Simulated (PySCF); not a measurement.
# diethylsilane (C4H12Si): runs on many settings, part 2 of 2

PySCF 2.14.0. Atoms count from 0. Earlier steps stand in the parts before.

## Step 5: Indirect couplings: wB97X-D/IGLO-II

The job: settings as JSON, then the geometry in Å.

```
{"job": {"kind": "j", "xc": "wB97X-D", "basis": "IGLO-II", "grid": 4}, "charge": 0, "multiplicity": 1}
C      2.663497     0.103818    -0.166206
C      1.265956     0.338751     0.394375
Si    -0.007196    -0.932622    -0.230792
C     -1.739838    -0.477733     0.418968
C     -2.317260     0.776569    -0.228985
H      2.657579     0.180534    -1.250855
H      3.369817     0.835854     0.223087
H      3.020037    -0.888675     0.098977
H      0.949835     1.350939     0.134567
H      1.313490     0.302916     1.484975
H      0.363725    -2.270609     0.252748
H     -0.028178    -0.943253    -1.700547
H     -2.420752    -1.311073     0.241682
H     -1.707398    -0.334699     1.500426
H     -3.309403     0.996891     0.163438
H     -1.681207     1.638661    -0.039986
H     -2.399702     0.645760    -1.305782
```

Method: wB97X-D/IGLO-II indirect spin-spin coupling, non-relativistic, gas phase.

Standard output:

```text
coarse grid: 13408 points
cycle   1  E = -449.0967796188  dE =  2.092e-01  |g| = 3.222e-01  |ddm| = 2.768e+00
cycle   2  E = -449.1105695535  dE = -1.379e-02  |g| = 2.187e-01  |ddm| = 3.552e-01
cycle   3  E = -449.1215177252  dE = -1.095e-02  |g| = 3.042e-02  |ddm| = 1.418e-01
cycle   4  E = -449.1217764688  dE = -2.587e-04  |g| = 5.638e-03  |ddm| = 3.323e-02
cycle   5  E = -449.1217831350  dE = -6.666e-06  |g| = 1.899e-03  |ddm| = 7.113e-03
final grid: 331848 points
cycle   6  E = -449.1265418925  dE = -2.891e-04  |g| = 6.693e-03  |ddm| = 2.905e-02
cycle   7  E = -449.1265464449  dE = -4.552e-06  |g| = 4.969e-03  |ddm| = 6.692e-03
cycle   8  E = -449.1265517516  dE = -5.307e-06  |g| = 4.660e-04  |ddm| = 3.036e-03
cycle   9  E = -449.1265518250  dE = -7.336e-08  |g| = 1.385e-04  |ddm| = 6.456e-04
cycle  10  E = -449.1265518291  dE = -4.103e-09  |g| = 3.300e-05  |ddm| = 1.550e-04
cycle  11  E = -449.1265518295  dE = -3.956e-10  |g| = 1.409e-05  |ddm| = 6.806e-05
converged SCF energy = -449.1265518295

Indirect spin-spin couplings (Hz)
  i      j    bonds     total        FC       PSO       DSO        SD
  0 C    1 C    1     28.434    28.167     0.094     0.174         -
  0 C    2 Si   2      1.408     1.163     0.180     0.002     0.064
  0 C    3 C    3      3.240     3.291     0.007    -0.057         -
  0 C    4 C    4     -0.155    -0.152     0.033    -0.036         -
  0 C    5 H    1    111.522   109.887     0.978     0.657         -
  0 C    6 H    1    114.156   112.566     0.966     0.624         -
  0 C    7 H    1    111.128   109.485     0.985     0.657         -
  0 C    8 H    2     -4.895    -4.967     0.245    -0.172         -
  0 C    9 H    2     -4.812    -4.888     0.256    -0.180         -
  0 C   10 H    3      0.631     0.640     0.038    -0.048         -
  0 C   11 H    3      1.133     1.131     0.015    -0.013         -
  0 C   12 H    4      0.465     0.509     0.235    -0.279         -
  0 C   13 H    4     -0.275    -0.240     0.152    -0.187         -
  1 C    2 Si   1    -47.923   -48.235     1.823    -0.090    -1.421
  1 C    3 C    2      2.299     2.369    -0.070     0.000         -
  1 C    4 C    3      0.075     0.075    -0.004     0.004         -
  1 C    5 H    2     -3.213    -3.303     0.251    -0.161         -
  1 C    6 H    2     -3.750    -3.810     0.268    -0.209         -
  1 C    7 H    2     -3.107    -3.192     0.248    -0.163         -
  1 C    8 H    1    107.839   105.821     1.127     0.891         -
  1 C    9 H    1    108.650   106.644     1.126     0.880         -
  1 C   10 H    2      4.326     4.441     0.063    -0.178         -
  1 C   11 H    2      4.418     4.517     0.082    -0.182         -
  1 C   12 H    3      4.513     4.595     0.274    -0.356         -
  1 C   13 H    3      0.793     0.756    -0.035     0.072         -
  1 C   14 H    4     -0.273    -0.257     0.183    -0.199         -
  2 Si   3 C    1    -46.411   -46.551     1.688    -0.088    -1.460
  2 Si   4 C    2      1.336     1.109     0.164     0.002     0.062
  2 Si   5 H    3     -3.499    -3.591     0.067    -0.014     0.039
  2 Si   6 H    3    -15.766   -15.703    -0.276     0.273    -0.059
  2 Si   7 H    3     -3.455    -3.545     0.070    -0.020     0.040
  2 Si   8 H    2      4.956     4.841     0.164     0.086    -0.135
  2 Si   9 H    2      4.781     4.617     0.195     0.086    -0.117
  2 Si  10 H    1   -161.391  -161.608     0.772    -0.259    -0.297
  2 Si  11 H    1   -163.624  -163.871     0.813    -0.272    -0.295
  2 Si  12 H    2      5.809     5.680     0.172     0.093    -0.136
  2 Si  13 H    2      4.607     4.507     0.137     0.092    -0.129
  2 Si  14 H    3    -15.809   -15.755    -0.270     0.274    -0.058
  2 Si  15 H    3     -3.016    -3.136     0.087    -0.011     0.044
  2 Si  16 H    3     -3.838    -3.918     0.057    -0.016     0.040
  3 C    4 C    1     28.277    28.028     0.074     0.175         -
  3 C    6 H    4      1.467     1.503     0.194    -0.229         -
  3 C    8 H    3      0.190     0.205    -0.055     0.040         -
  3 C    9 H    3      0.125     0.122    -0.018     0.021         -
  3 C   10 H    2      4.972     5.090     0.060    -0.177         -
  3 C   11 H    2      3.908     4.006     0.079    -0.177         -
  3 C   12 H    1    107.912   105.897     1.160     0.855         -
  3 C   13 H    1    109.210   107.207     1.133     0.870         -
  3 C   14 H    2     -3.831    -3.893     0.270    -0.208         -
  3 C   15 H    2     -3.051    -3.137     0.239    -0.153         -
  3 C   16 H    2     -3.217    -3.303     0.246    -0.159         -
  4 C    8 H    4      0.269     0.251    -0.156     0.174         -
  4 C   10 H    3      5.528     5.635     0.286    -0.393         -
  4 C   11 H    3      1.898     1.884     0.000     0.013         -
  4 C   12 H    2     -4.732    -4.797     0.251    -0.186         -
  4 C   13 H    2     -4.607    -4.680     0.250    -0.177         -
  4 C   14 H    1    115.064   113.478     0.958     0.628         -
  4 C   15 H    1    110.790   109.128     0.983     0.679         -
  4 C   16 H    1    111.839   110.214     0.960     0.665         -
  5 H    6 H    2    -12.026   -11.990     2.603    -2.640         -
  5 H    7 H    2    -12.104   -12.092     2.514    -2.527         -
  5 H    8 H    3      3.184     3.262     0.341    -0.418         -
  5 H    9 H    3     13.198    13.345     2.649    -2.796         -
  5 H   10 H    4     -0.261    -0.106     0.470    -0.625         -
  5 H   12 H    5     -0.195    -0.033     0.788    -0.950         -
  6 H    7 H    2    -12.021   -11.984     2.610    -2.646         -
  6 H    8 H    3      4.048     4.147     0.316    -0.415         -
  6 H    9 H    3      4.163     4.262     0.311    -0.410         -
  6 H   10 H    4     -0.463    -0.340     1.046    -1.170         -
  6 H   11 H    4     -0.404    -0.287     1.059    -1.176         -
  6 H   12 H    5      0.232     0.361     0.963    -1.092         -
  6 H   13 H    5     -0.199    -0.122     0.599    -0.675         -
  7 H    8 H    3     13.332    13.478     2.637    -2.783         -
  7 H    9 H    3      2.980     3.065     0.397    -0.482         -
  7 H   11 H    4     -0.224    -0.111     0.261    -0.374         -
  7 H   12 H    5     -0.175    -0.020     0.713    -0.868         -
  8 H    9 H    2    -13.797   -13.988     2.057    -1.866         -
  8 H   10 H    3      6.523     6.979     1.851    -2.307         -
  8 H   11 H    3      0.127     0.283     0.317    -0.473         -
  8 H   12 H    4     -0.513    -0.333     1.159    -1.338         -
  8 H   15 H    5      0.337     0.062    -2.009     2.285         -
  9 H   10 H    3      0.816     0.930     0.152    -0.266         -
  9 H   11 H    3      6.330     6.793     1.863    -2.327         -
  9 H   12 H    4     -0.399    -0.239     0.947    -1.108         -
 10 H   11 H    2      5.017     5.579     1.304    -1.866         -
 10 H   12 H    3      1.126     1.210     0.002    -0.087         -
 10 H   13 H    3     -0.287    -0.130     0.362    -0.519         -
 10 H   14 H    4      1.953     2.153     1.182    -1.382         -
 10 H   15 H    4     -0.451    -0.091     1.219    -1.578         -
 10 H   16 H    4     -0.156     0.163     1.023    -1.343         -
 11 H   12 H    3     -0.197    -0.023     0.416    -0.590         -
 11 H   13 H    3      6.104     6.561     1.862    -2.318         -
 11 H   14 H    4     -0.344    -0.236     1.056    -1.165         -
 11 H   15 H    4     -0.209    -0.116     0.172    -0.265         -
 12 H   13 H    2    -14.010   -14.189     2.152    -1.972         -
 12 H   14 H    3      4.336     4.439     0.351    -0.454         -
 12 H   15 H    3     13.695    13.843     2.641    -2.789         -
 12 H   16 H    3      3.060     3.144     0.393    -0.476         -
 13 H   14 H    3      3.917     4.018     0.324    -0.424         -
 13 H   15 H    3      3.082     3.162     0.352    -0.431         -
 13 H   16 H    3     13.056    13.203     2.643    -2.790         -
 14 H   15 H    2    -12.240   -12.213     2.541    -2.568         -
 14 H   16 H    2    -12.039   -12.002     2.578    -2.616         -
 15 H   16 H    2    -11.926   -11.923     2.462    -2.466         -
```

It took 55 s on 1 thread of Intel Xeon Platinum 8259CL at 2.50GHz, shared host; peak memory 0.87 GiB.

A choice of the couplings up to four bonds, sorted by the number of bonds, with means over like pairs; isotopes 13C, 1H, 29Si:

| pair | bonds | J (Hz) | Fermi contact (Hz) |
| --- | --- | --- | --- |
| Si2–H10 | 1 | -162.5 | -162.7 |
| C0–H5 | 1 | 112.4 | 110.8 |
| C1–H8 | 1 | 108.4 | 106.4 |
| C1–Si2 | 1 | -47.2 | -47.4 |
| C0–C1 | 1 | 28.4 | 28.1 |
| H8–H9 | 2 | -13.9 | -14.1 |
| H5–H6 | 2 | -12.1 | -12.0 |
| Si2–H8 | 2 | 5.0 | 4.9 |
| H10–H11 | 2 | 5.0 | 5.6 |
| C0–H8 | 2 | -4.8 | -4.8 |
| C1–H10 | 2 | 4.4 | 4.5 |
| C1–H5 | 2 | -3.4 | -3.4 |
| C1–C3 | 2 | 2.3 | 2.4 |
| C0–Si2 | 2 | 1.4 | 1.1 |
| Si2–H5 | 3 | -7.6 | -7.6 |
| H12–H14 | 3 | 6.9 | 7.0 |
| H5–H8 | 3 | 6.8 | 6.9 |
| H8–H10 | 3 | 3.1 | 3.4 |
| C0–H10 | 3 | 2.3 | 2.3 |
| H8–H11 | 3 | 2.0 | 2.2 |
| C0–C3 | 3 | 1.7 | 1.7 |
| C1–H12 | 3 | 1.4 | 1.4 |


Means hide unlike values in this fixed geometry: Si2–H5 from -15.8 to -3.0 Hz; H12–H14 from 3.1 to 13.7 Hz; H5–H8 from 3.0 to 13.3 Hz. They hold only if the pairs exchange fast.

The spin-dipole term was solved for some atoms only; pairs without it lack that part.

Shifts (PBE0/pcSseg-1, unscaled) and these couplings together give the proton spectrum at 400 MHz below.

1H NMR δ 3.99 (quint, J = 2.3 Hz, 2H), 1.14 (t, J = 6.8 Hz, 6H), 0.71 (qt, J = 6.8, 2.3 Hz, 4H). The letters are first-order; like nuclei with unlike couplings give more lines.

## Step 6: What came out

This closing draws on all 2 parts.

| quantity | value |
| --- | --- |
| 13C shifts against TMS (PBE0/pcSseg-1, means over atoms taken as alike) | 11.9, 5.9 ppm |
| 1H shifts against TMS (PBE0/pcSseg-1, means over atoms taken as alike) | 3.99, 1.14, 0.71 ppm |
| 29Si shifts against TMS (PBE0/pcSseg-1) | -30.4 ppm |
| lowest singlet (PBE0/def2-SVPD) | 7.51 eV (165 nm), f = 0.006 |
| brightest single state of those computed | state 6, 8.48 eV, f = 0.139 |
| lowest triplet | 7.23 eV |
| largest coupling of the table (wB97X-D/IGLO-II) | 1J(Si,H) Si2–H10, -162.5 Hz (mean over like pairs) |
| property runs in this session | 4, of which 0 failed and 1 gave unsound results |

**Reading.** Single values in the summary come from the first sound run of each kind (PBE0/pcSseg-1; PBE0/def2-SVPD; wB97X-D/IGLO-II), which need not be the best level. At PBE0/pcSseg-1: The widest tensor belongs to Si2: span 85 ppm, with a paramagnetic part of -502 ppm. The first singlet state (HOMO→LUMO 0.95) lies at 7.51 eV and is weak; of the 6 states computed, the strongest absorption comes from state 6 at 8.48 eV (the last computed, so partners may be missing). The lowest triplet lies 0.28 eV below the lowest singlet (triplets in Tamm-Dancoff, singlets in full TDDFT). At PBE0/def2-SVPD, states above −ε(HOMO) (8.00 eV) lie where TDDFT describes them poorly and they hang on the basis; the brightest is among them. Of the pairs tabulated at wB97X-D/IGLO-II, Si2–H10 (mean over like pairs) couples most strongly (-162.5 Hz; Fermi contact -162.7 Hz). Couplings across rotatable bonds belong to this one conformer; where others are populated, the observed values are averages, and the simulated multiplets take (2 J gauche + J anti)/3 across rotating chain bonds.
